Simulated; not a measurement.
# Si3Ni: magnetic order and moments, part 2 of 4

Aim, for Si3Ni: relax the cell, then find which magnetic order is lowest, then follow the energy without spin against volume.

DFT PBE, scalar-relativistic, plane waves, PAW.

### Step 4. The relaxation

The input, input.yaml:

```yaml
crystal:
  lattice:
    - [0.0, 2.9925674746, 2.9925674746]
    - [2.9925674746, 0.0, 2.9925674746]
    - [2.9925674746, 2.9925674746, 0.0]
  atoms:
    - { symbol: Si, position: [0.25, 0.25, 0.25] }
    - { symbol: Si, position: [0.75, 0.75, 0.75] }
    - { symbol: Si, position: [0.5, 0.5, 0.5] }
    - { symbol: Ni, position: [0.0, 0.0, 0.0] }
basis:
  ecutwfc: 420
kpoints:
  mp_grid: { grid: [12, 12, 12] }
hamiltonian:
  xc: pbe
scf:
  occupations: { method: gaussian, width: 0.1 }
output:
  forces: true
  stress: true
  eigenvalues: true
relax:
  adjacent_minimum: "off"
  f_tol: 0.01
  max_steps: 80
  cell: { stress_tol: 0.05 }
```

Command:

```
dft run input.yaml --threads 1 --pin off --max-ram 2560MiB --backend cpu --events-out ev --progress --plain --runs-dir out
```

What it wrote:

```text
Warning: RAYON_NUM_THREADS=1 ignored (pool sized by the plan → 1); use --threads N
Engine: dft, aarch64-unknown-linux-gnu
Pseudopotentials: kind: paw
Pseudopotential: Si, paw, valence charge 4, recommended cutoff 420 eV (normal), Si.paw
Pseudopotential: Ni, paw, valence charge 18, recommended cutoff 420 eV (normal), Ni.paw
Functional definition: PBE
  parameter kappa = 0.804
  parameter beta = 0.06672455060314922
  exchange = pbe_x(kappa = kappa, mu = beta*pi^2/3)
  correlation = pbe_c(beta = beta)
Crystal: 4 atoms, lattice volume = 53.600 Å³
Basis set: ecut = 420 eV, 1067 PW (Γ), exchange–correlation on 60×60×60 points (8 copies of the dense FFT grid, shifted against one another)
Bands: 19, of which v1, the nominal top of the filled ones, is band 15 counted from 1 (14 counted from 0)
Symmetry: 48 space group operations
Space group: Fm-3m (ITA 225), of the structure as read, at distance tolerance 3.8e-5 Å
k-points: 72 of 1728
Non-local potential: Si, projectors of the file, l = 0: 2, l = 1: 2, l = 2: 2
Non-local potential: Ni, projectors of the file, l = 0: 3, l = 1: 2, l = 2: 3, l = 3: 1
PAW form: soft (Blöchl's): semilocal exchange-correlation on the pseudo side does not see the compensation charge
PAW one-centre angular grid: Si, 110 points (default); XC on 64 Gauss nodes
PAW one-centre angular grid: Ni, 590 points (default); XC on 64 Gauss nodes
Initial density: superposition of atomic densities (neutral atoms: chi_scale 0, normalization atom), corrected by the library's trained network
Initial wavefunctions: pseudopotential atomic-orbital guess
Functional: x = pbe(κ = 0.804, μ = 0.2195149727645171), c = pbe(β = 0.06672455060314922)
SCF iter   1: F=—  HF=-7745.986430 eV  |F-HF|=—  |Δ(HF+E_count)|=         —  Δρ=1.18e-2  dr2=6.83e-2  ethr=1.77e-3  ⟨swp⟩=5.3  Hψ=6772  notcnv=0
preconditioner: auto → Kerker (q_TF=auto, 2.477 Å⁻¹)  [metal: Δε(μ)=0.041 eV  Ē_g=6.638 eV  σ=0.100 eV  W_gap=0.23  n_scr=14 (ndim 8)  ℏωp=23.8 eV  f_vac=0.000  D(μ)=2.84/eV (n_scr^D=26)]
SCF iter   2: F=—  HF=-7745.982319 eV  |F-HF|=—  |Δ(HF+E_count)|=   4.11e-3  Δρ=3.16e-3  dr2=7.73e-3  ethr=2.28e-4  ⟨swp⟩=1.1  Hψ=1951  notcnv=0
SCF iter   3: F=—  HF=-7745.981403 eV  |F-HF|=—  |Δ(HF+E_count)|=   9.17e-4  Δρ=1.10e-3  dr2=1.08e-3  ethr=2.58e-5  ⟨swp⟩=1.0  Hψ=1380  notcnv=0
SCF iter   4: F=—  HF=-7745.981285 eV  |F-HF|=—  |Δ(HF+E_count)|=   1.18e-4  Δρ=3.62e-4  dr2=4.68e-5  ethr=3.60e-6  ⟨swp⟩=2.0  Hψ=2015  notcnv=0
SCF iter   5: F=—  HF=-7745.981271 eV  |F-HF|=—  |Δ(HF+E_count)|=   1.35e-5  Δρ=3.86e-5  dr2=8.20e-7  ethr=1.56e-7  ⟨swp⟩=2.3  Hψ=2268  notcnv=0
SCF iter   6: F=-7745.981271 eV  HF=-7745.981271 eV  |F-HF|=1.52e-8  |Δ(HF+E_count)|=   6.27e-8  Δρ=6.05e-6  dr2=1.74e-8  ethr=3.33e-10  ⟨swp⟩=5.8  Hψ=6517  notcnv=0
SCF 1 converged in 6 iterations: F = -7745.981271 eV  dr2 = 1.74e-8
relax step   1: F+E_penalty+E_count = -7745.98127112 eV  Δ(F+E_penalty+E_count) = +0.000e0 eV  max|allowed force component| = 4.048e-17 eV/Å  Δτ_max = 0.0000 Å  P = -0.657 GPa  Ω = 53.600 Å³  (6 SCF iters, dr2 threshold 1.00e-7 eV, accepted)
Crystal: 4 atoms, lattice volume = 53.386 Å³
Basis set: ecut = 420 eV, 1037 PW (Γ), exchange–correlation on 60×60×60 points (8 copies of the dense FFT grid, shifted against one another)
Initial density: handed on by an earlier stage of this run
Initial wavefunctions: those handed on with the density
iter 1 solved again at ethr=9.41e-8 eV; its pass at ethr=3.10e-3 eV (dr2=2.82e-5 eV) is discarded
SCF iter   1: F=—  HF=-7745.981897 eV  |F-HF|=—  |Δ(HF+E_count)|=         —  Δρ=2.73e-4  dr2=2.45e-5  ethr=9.41e-8  ⟨swp⟩=2.0  Hψ=7613  notcnv=0
preconditioner: auto → Kerker (q_TF=auto, 2.478 Å⁻¹)  [metal: Δε(μ)=0.040 eV  Ē_g=6.630 eV  σ=0.100 eV  W_gap=0.22  n_scr=14 (ndim 8)  ℏωp=23.8 eV  f_vac=0.000  D(μ)=2.96/eV (n_scr^D=26)]
SCF iter   2: F=—  HF=-7745.981889 eV  |F-HF|=—  |Δ(HF+E_count)|=   8.05e-6  Δρ=8.87e-5  dr2=3.62e-6  ethr=8.18e-8  ⟨swp⟩=1.1  Hψ=1385  notcnv=0
SCF iter   3: F=—  HF=-7745.981887 eV  |F-HF|=—  |Δ(HF+E_count)|=   1.68e-6  Δρ=3.14e-5  dr2=5.56e-7  ethr=1.21e-8  ⟨swp⟩=1.2  Hψ=1480  notcnv=0
iter 4 did not close the SCF: its close was put off for the readings that it lacked (scf_convergence_deferred on its scf_iter line)
SCF iter   4: F=-7745.981887 eV  HF=-7745.981887 eV  |F-HF|=9.61e-8  |Δ(HF+E_count)|=   2.26e-7  Δρ=1.50e-5  dr2=1.03e-7  ethr=1.85e-9  ⟨swp⟩=2.0  Hψ=2095  notcnv=0
iter 5 did not close the SCF: its close was put off for the readings that it lacked (scf_convergence_deferred on its scf_iter line)
SCF iter   5: F=-7745.981887 eV  HF=-7745.981887 eV  |F-HF|=5.91e-11  |Δ(HF+E_count)|=   1.19e-8  Δρ=5.24e-7  dr2=7.13e-11  ethr=3.45e-10  ⟨swp⟩=1.2  Hψ=1428  notcnv=0
SCF iter   6: F=-7745.981887 eV  HF=-7745.981887 eV  |F-HF|=2.18e-11  |Δ(HF+E_count)|=  1.00e-11  Δρ=2.93e-7  dr2=4.25e-11  ethr=1.00e-12  ⟨swp⟩=1.1  Hψ=4063  notcnv=0
SCF 2 converged in 6 iterations: F = -7745.981887 eV  dr2 = 4.25e-11
relax step   2: F+E_penalty+E_count = -7745.98188659 eV  Δ(F+E_penalty+E_count) = -6.155e-4 eV  max|allowed force component| = 3.527e-17 eV/Å  Δτ_max = 0.0000 Å  P = -0.198 GPa  Ω = 53.386 Å³  energy of the carried Pulay correction = +4.368e-5 eV  (6 SCF iters, dr2 threshold 4.00e-7 eV, accepted)
Crystal: 4 atoms, lattice volume = 53.294 Å³
iter 1 solved again at ethr=1.73e-8 eV; its pass at ethr=3.10e-3 eV (dr2=5.18e-6 eV) is discarded
SCF iter   1: F=—  HF=-7745.981966 eV  |F-HF|=—  |Δ(HF+E_count)|=         —  Δρ=1.18e-4  dr2=4.59e-6  ethr=1.73e-8  ⟨swp⟩=2.0  Hψ=7610  notcnv=0
preconditioner: auto → Kerker (q_TF=auto, 2.479 Å⁻¹)  [metal: Δε(μ)=0.040 eV  Ē_g=6.639 eV  σ=0.100 eV  W_gap=0.22  n_scr=14 (ndim 8)  ℏωp=23.9 eV  f_vac=0.000  D(μ)=2.96/eV (n_scr^D=26)]
SCF iter   2: F=—  HF=-7745.981962 eV  |F-HF|=—  |Δ(HF+E_count)|=   4.08e-6  Δρ=3.84e-5  dr2=6.47e-7  ethr=1.53e-8  ⟨swp⟩=1.0  Hψ=1377  notcnv=0
iter 3 did not close the SCF: its close was put off for the readings that it lacked (scf_convergence_deferred on its scf_iter line)
SCF iter   3: F=-7745.981962 eV  HF=-7745.981962 eV  |F-HF|=5.73e-8  |Δ(HF+E_count)|=   2.98e-7  Δρ=1.31e-5  dr2=9.36e-8  ethr=2.16e-9  ⟨swp⟩=1.2  Hψ=1491  notcnv=0
iter 4 did not close the SCF: its close was put off for the readings that it lacked (scf_convergence_deferred on its scf_iter line)
SCF iter   4: F=-7745.981962 eV  HF=-7745.981962 eV  |F-HF|=1.80e-8  |Δ(HF+E_count)|=   3.71e-8  Δρ=6.50e-6  dr2=1.96e-8  ethr=3.12e-10  ⟨swp⟩=2.0  Hψ=2088  notcnv=0
iter 5 did not close the SCF: its close was put off for the readings that it lacked (scf_convergence_deferred on its scf_iter line)
SCF iter   5: F=-7745.981962 eV  HF=-7745.981962 eV  |F-HF|=1.46e-11  |Δ(HF+E_count)|=   2.33e-9  Δρ=1.86e-7  dr2=1.23e-11  ethr=6.53e-11  ⟨swp⟩=1.2  Hψ=1431  notcnv=0
SCF iter   6: F=-7745.981962 eV  HF=-7745.981962 eV  |F-HF|=3.64e-12  |Δ(HF+E_count)|=  1.82e-11  Δρ=1.21e-7  dr2=6.63e-12  ethr=1.00e-12  ⟨swp⟩=1.8  Hψ=3180  notcnv=0
SCF 3 converged in 6 iterations: F = -7745.981962 eV  dr2 = 6.63e-12
relax step   3: F+E_penalty+E_count = -7745.98196173 eV  Δ(F+E_penalty+E_count) = -7.514e-5 eV  max|allowed force component| = 4.510e-17 eV/Å  Δτ_max = 0.0000 Å  P = +0.002 GPa  Ω = 53.294 Å³  energy of the carried Pulay correction = +6.250e-5 eV  (6 SCF iters, dr2 threshold 9.83e-8 eV, accepted)
Initial wavefunctions: pseudopotential atomic-orbital guess (no wavefunctions were taken with the density)
iter 1 solved again at ethr=3.19e-7 eV; its pass at ethr=3.10e-3 eV (dr2=9.56e-5 eV) is discarded
SCF iter   1: F=—  HF=-7745.981910 eV  |F-HF|=—  |Δ(HF+E_count)|=         —  Δρ=4.44e-6  dr2=1.28e-9  ethr=3.19e-7  ⟨swp⟩=3.0  Hψ=10259  notcnv=0
eigensolver tolerance schedule: the retry pair's looser diagonalisation over-reported the residual by 74893.20 of it (diagonalisation noise at an unbounded share of the residual, at the tolerance the schedule requests for it); recorded, not acted on — ethr = c·dr2/N_el stays at c = 1.0e-1
SCF iter   2: F=—  HF=-7745.981911 eV  |F-HF|=—  |Δ(HF+E_count)|=   1.14e-6  Δρ=4.57e-6  dr2=7.14e-9  ethr=4.25e-12  ⟨swp⟩=3.1  Hψ=3299  notcnv=0
SCF iter   3: F=—  HF=-7745.981911 eV  |F-HF|=—  |Δ(HF+E_count)|=  7.28e-11  Δρ=1.52e-6  dr2=8.37e-10  ethr=4.25e-12  ⟨swp⟩=2.5  Hψ=2297  notcnv=0
iter 4 did not close the SCF: its close was put off for the readings that it lacked (scf_convergence_deferred on its scf_iter line)
SCF iter   4: F=-7745.981911 eV  HF=-7745.981911 eV  |F-HF|=9.09e-13  |Δ(HF+E_count)|=  2.36e-11  Δρ=1.89e-7  dr2=1.32e-11  ethr=2.79e-12  ⟨swp⟩=2.1  Hψ=1773  notcnv=0
iter 5 did not close the SCF: its close was put off for the readings that it lacked (scf_convergence_deferred on its scf_iter line)
SCF iter   5: F=-7745.981911 eV  HF=-7745.981911 eV  |F-HF|=2.73e-12  |Δ(HF+E_count)|=  9.09e-13  Δρ=8.08e-8  dr2=2.96e-12  ethr=1.00e-12  ⟨swp⟩=1.0  Hψ=1368  notcnv=0
iter 6 did not close the SCF: its close was put off for the readings that it lacked (scf_convergence_deferred on its scf_iter line)
SCF iter   6: F=-7745.981911 eV  HF=-7745.981911 eV  |F-HF|=1.82e-12  |Δ(HF+E_count)|=  2.73e-12  Δρ=6.60e-9  dr2=2.74e-14  ethr=1.00e-12  ⟨swp⟩=1.0  Hψ=1368  notcnv=0
iter 7 did not close the SCF: its close was put off for the readings that it lacked (scf_convergence_deferred on its scf_iter line)
SCF iter   7: F=-7745.981911 eV  HF=-7745.981911 eV  |F-HF|=9.09e-13  |Δ(HF+E_count)|=    0.00e0  Δρ=3.93e-9  dr2=6.66e-15  ethr=1.00e-12  ⟨swp⟩=1.0  Hψ=1368  notcnv=0
SCF iter   8: F=-7745.981911 eV  HF=-7745.981911 eV  |F-HF|=9.09e-13  |Δ(HF+E_count)|=  1.82e-12  Δρ=5.43e-10  dr2=2.10e-16  ethr=1.00e-12  ⟨swp⟩=1.5  Hψ=3077  notcnv=0
SCF 4 converged in 8 iterations: F = -7745.981911 eV  dr2 = 2.10e-16
relax step   4: F+E_penalty+E_count = -7745.98191085 eV  Δ(F+E_penalty+E_count) = +5.088e-5 eV  max|allowed force component| = 4.799e-17 eV/Å  Δτ_max = 0.0000 Å  P = +0.001 GPa  Ω = 53.294 Å³  stress off target by 1.19e-3 GPa  SCF on the basis re-selected at this cell (its energy is not comparable with the rows above)  (8 SCF iters)
basis re-selected at this cell: Δ(F+E_penalty+E_count) = +5.088e-5 eV, ΔP = -0.001 GPa vs the last step (what re-selecting the basis moved, of the pressure what is left beyond the Pulay correction that the steps carried, after the strain that the cell walked since its last selection, with what the two solves' SCF thresholds leave and, on support functions, any second-order correction that the steps lacked; it is no measure of the basis error at this ecutwfc). This SCF's stress stands 1.19e-3 GPa from its target on what of the cell is left free (relax.cell.stress_tol is 5.00e-2 GPa) and its largest allowed force component is 4.80e-17 eV/Å (relax.f_tol is 1.00e-2 eV/Å): within both
SCF converged after 8 iterations
Free energy (F): -7745.981911 eV
Harris-Foulkes:  -7745.981911 eV  (|F-HF|=9.09e-13)
Internal energy: -7745.967128 eV  (E = F + TS)
E sigma→0 (E₀):  -7745.974519 eV
Entropy (-TS):   -0.014783 eV (-3.696 meV/atom)
Fermi energy:    12.640816 eV
--- Per-component energies (eV) ---
  E_band       = -307.140406
  E_kinetic    = 408.035910
  E_local      = -5000.079288  (includes V_loc(G=0)·N_el)
  E_nonlocal   = 716.379799
  E_hartree    = 2180.315363
  E_xc         = -253.186553
  E_vxc        = -253.243327  (∫ρ·V_xc dr)
  E_paw        = -3170.428756  (= ΣΔE_a)
  E_vpaw       = -538.864761  (= ΣTr[D̂ρ^β])
  E_aug_tail   = 0.000535  (compensation charges beyond the density's cutoff)
  E_ewald      = -2627.004138
  E_smearing   = -0.014783  (= −TS)
  E_closure    = -0.000000  (closes the sum)
  Σ components = -7745.981911   (vs F -7745.981911, Δ=0.00e0)
--- Forces (eV/Å), atoms counted from 1 ---
  atom   1  Si    -0.00000000     0.00000000     0.00000000
  atom   2  Si     0.00000000    -0.00000000    -0.00000000
  atom   3  Si     0.00000000     0.00000000     0.00000000
  atom   4  Ni    -0.00000000    -0.00000000     0.00000000
  max |Σ_I F_I| component: 3.01e-17 eV/Å
--- Stress (GPa, compression-positive) ---
        0.001186      -0.000000      -0.000000
       -0.000000       0.001186      -0.000000
       -0.000000      -0.000000       0.001186
  P = ⅓ Tr σ = 0.0012 GPa (0.012 kbar)
--- Band table (eV; the first three rows and the last of 72) ---
  k-point 0: bands = ["-90.7414", "-51.1550", "-51.1550", "-51.1550", "-1.4206", "8.3515", "8.3515", "8.3515", "9.6072", "10.1798", "10.1798", "10.5173", "10.5173", "10.5173", "11.9405", "13.0051", "13.0051", "13.0051", "14.5060"]
  k-point 1: bands = ["-90.7414", "-51.1550", "-51.1550", "-51.1550", "-1.3369", "7.6505", "8.3280", "8.3280", "9.8313", "9.9198", "9.9198", "10.2775", "10.8458", "10.8458", "12.3638", "12.9555", "12.9555", "13.1697", "14.3244"]
  k-point 2: bands = ["-90.7414", "-51.1550", "-51.1550", "-51.1550", "-1.0866", "6.4169", "8.2501", "8.2501", "9.3125", "9.6875", "9.6875", "10.8476", "11.2462", "11.2462", "12.1293", "12.6800", "12.6800", "14.1019", "14.2882"]
  k-point 71: bands = ["-90.7414", "-51.1551", "-51.1551", "-51.1551", "2.8292", "3.2290", "3.2290", "5.2924", "9.5261", "9.5261", "10.2831", "10.3115", "10.8547", "12.6078", "12.6078", "12.6778", "13.5717", "16.7134", "18.6765"]
--- Relaxed structure (3 steps of the walk, 3 accepted, 1 SCFs on fresh bases) ---
  F+E_penalty+E_count = -7745.98191085 eV   max|allowed force component| = 4.799e-17 eV/Å   (the final SCF, on the basis selected at the relaxed cell)
  cell:  # Å, volume = 53.2941 Å³
    - [4.331066227961252e-34, 2.9868708656504412, 2.9868708656504412]
    - [2.9868708656504412, -5.095372032895588e-35, 2.9868708656504412]
    - [2.9868708656504412, 2.9868708656504412, -7.643058049343385e-35]
  atoms:
    - { symbol: Si, position: [0.24999999999999997, 0.24999999999999997, 0.24999999999999997] }
    - { symbol: Si, position: [0.75, 0.75, 0.75] }
    - { symbol: Si, position: [0.49999999999999994, 0.49999999999999994, 0.49999999999999994] }
    - { symbol: Ni, position: [3.2723244131894243e-35, -4.864492501553036e-35, -1.9315512861463818e-35] }
```

Wall time 18 s (1 thread of Arm Neoverse V1, shared host); peak memory 0.37 GiB.

The steps of the relaxation:

```csv
step,E - E(step 1) (eV/cell),largest force component (eV/Å),pressure (GPa),volume (Å³)
1,0.0000,0.0000,-0.66,53.60
2,-0.0006,0.0000,-0.20,53.39
3,-0.0007,0.0000,0.00,53.29
4,-0.0006,0.0000,0.00,53.29
```

Step 1 is the start. Step 4 repeats the geometry before it on a plane-wave basis chosen anew for that cell, so its energy need not be comparable with the rows above.

Lengths and angles in the start's conventional setting:

|  | before | after | change |
| --- | --- | --- | --- |
| a (Å) | 5.985 | 5.974 | -0.2 % |
| b (Å) | 5.985 | 5.974 | -0.2 % |
| c (Å) | 5.985 | 5.974 | -0.2 % |
| volume (Å³/atom) | 13.40 | 13.32 | -0.6 % |
| shortest distance (Å) | 2.592 | 2.587 | -0.2 % |
| space group (0.01 Å) | Fm-3m | Fm-3m | same |

Forces and stress were held to the start's 48 operations: a distortion of lower symmetry was not tested.

### Step 5. Magnetic start: large parallel starting moments

The input, input.yaml:

```yaml
crystal:
  lattice:
    - [0.0, 2.9868708657, 2.9868708657]
    - [2.9868708657, 0.0, 2.9868708657]
    - [2.9868708657, 2.9868708657, 0.0]
  atoms:
    - { symbol: Si, position: [0.25, 0.25, 0.25] }
    - { symbol: Si, position: [0.75, 0.75, 0.75] }
    - { symbol: Si, position: [0.5, 0.5, 0.5] }
    - { symbol: Ni, position: [0.0, 0.0, 0.0], spin: 2.5 }
basis:
  ecutwfc: 420
kpoints:
  mp_grid: { grid: [12, 12, 12] }
hamiltonian:
  xc: pbe
scf:
  occupations: { method: gaussian, width: 0.1 }
  lower_state_search: "off"
output:
  forces: true
  stress: true
  eigenvalues: true
  populations: true
magnetization:
  spin_polarized: true
```

Command:

```
dft run input.yaml --threads 1 --pin off --max-ram 2560MiB --backend cpu --events-out ev --progress --plain --runs-dir out
```

What it wrote (excerpt; [...] marks lines left out):

```text
Warning: RAYON_NUM_THREADS=1 ignored (pool sized by the plan → 1); use --threads N
[...]
[... 4 set-up lines as earlier in the session ...]
[...]
Crystal: 4 atoms, lattice volume = 53.294 Å³
Basis set: ecut = 420 eV, 1037 PW (Γ), exchange–correlation on 60×60×60 points (8 copies of the dense FFT grid, shifted against one another)
[...]
WARN: the starting moments were not kept: the SCF closed with an absolute magnetisation of 2.5e-6 μB, where they sum to 2.5 μB in size (1 site). That is at most 0.1 of that sum. Measured as dr2_m measures the in/out step, that magnetisation stands 1.1e-12 eV from none, at or under the [...]
  atom   3  Si     0.00000000    -0.00000000     0.00000000
  atom   4  Ni    -0.00000000     0.00000000    -0.00000000
[...]
--- Stress (GPa, compression-positive) ---
        0.001193       0.000000       0.000000
        0.000000       0.001193      -0.000000
       -0.000000       0.000000       0.001193
  P = ⅓ Tr σ = 0.0012 GPa (0.012 kbar)
--- Band table (eV; the first three rows and the last of 144) ---
[... band rows left out ...]
[...]
--- Löwdin populations: 4 sites ---
  site symbol       q [e]    m [muB]
     0     Si      4.0319     0.0000
     1     Si      4.0319     0.0000
     2     Si      4.0018     0.0000
     3     Ni     17.4592    -0.0000
  spilling = 0.015838 (of n_electrons = 30.000000)
```

Run time: 20 s. Hardware: 1 thread of Arm Neoverse V1, shared host; peak memory 0.41 GiB.

Read-out: -1936.4936 eV/atom at zero smearing, pressure 0.00 GPa and no gap on the mesh. The moments have vanished. The log warns that the starting moments were lost.

[end of part 2 of 4]
